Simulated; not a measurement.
# KTa6: the cost of one run

Program: an electronic-structure code. Level of theory: DFT PBEsol, scalar-relativistic, plane waves, PAW. These are calculated values, not measurements.

7 further runs of the same task are left out: 1 that didn't finish, 6 set aside as unsound or not needed. Runs told in other sessions of the task aren't counted.

## Step 1: The structure to begin with

It takes space group Im-3m (No. 229, cubic). The conventional cell has a = 3.303 Å, b = 3.303 Å, c = 3.303 Å, α = 90.00°, β = 90.00°, γ = 90.00°. Ta (site symmetry m-3m) is surrounded by 8 Ta at 2.86 Å.

Structure file:

```xyz
1
Lattice="-1.6513 1.6513 1.6513 1.6513 -1.6513 1.6513 1.6513 1.6513 -1.6513" Properties=species:S:1:pos:R:3 pbc="T T T"
Ta    0.0000    0.0000    0.0000
```

Source of the structure: the Crystallography Open Database.

## Step 6: Setting up the map

Atoms count from 1 in the order of the input.

K is moved over the surface cell; relaxed at each place: the height of the adsorbate's atoms; substrate rigid; the origin of the map has the adsorbate above Ta6.

- position of K7 along the first surface vector, from above Ta6: 9 values from 0.000 to 0.889, periodic
- position of K7 along the second surface vector, from above Ta6: 9 values from 0.000 to 0.889, periodic

Relaxed at each point: the height of the adsorbate's atoms; substrate rigid. Points are written as (first, second).

The two vectors of the plane (Å): (4.639, 0.000, 0.000); (-2.320, 4.018, 0.000).

(The set-up runs are not shown.)

## Step 7: Point (0/9, 0/9) of the map's two axes

Contents of input.yaml:

```yaml
crystal:
  lattice:
    - [4.6392671641, 0.0, 0.0]
    - [-2.319633582, 4.017723219, 0.0]
    - [0.0, 0.0, 19.9438808521]
  atoms:
    - { symbol: Ta, position: [0.6666666667, 0.3333333333, 0.2005627706] }
    - { symbol: Ta, position: [0.3333333333, 0.6666666667, 0.2480453269] }
    - { symbol: Ta, position: [0.0, 0.0, 0.2955278831] }
    - { symbol: Ta, position: [0.6666666667, 0.3333333333, 0.3400187729] }
    - { symbol: Ta, position: [0.3333333333, 0.6666666667, 0.3814681516] }
    - { symbol: Ta, position: [0.0, 0.0, 0.4233820346] }
    - { symbol: K, position: [0.0, 0.0, 0.6109082251] }
basis:
  ecutwfc: 420
kpoints:
  mp_grid: { grid: [6, 6, 1] }
hamiltonian:
  xc: pbesol
  pseudopotentials: { kind: paw, paw: { folder: soft_1 } }
scf:
  occupations: { method: gaussian, width: 0.1 }
output:
  forces: true
  eigenvalues: true
relax:
  adjacent_minimum: "off"
  f_tol: 0.025
  max_steps: 16
  constraints: [{ sites: [0, 1, 2, 3, 4, 5] }, { sites: [6], fix: xy }]
efield:
  axis: 3
  dipole_correction: true
  ramp_width: 0.04
```

Run with:

```console
$ dft run input.yaml --threads 1 --pin off --max-ram 3072MiB --backend cpu --events-out ev --progress --plain --runs-dir out
```

**Question.** How long does this run take on 1 thread of Arm Neoverse V1, shared host, and how much memory does it need?

About 78 s, with a peak of 0.5 GiB.
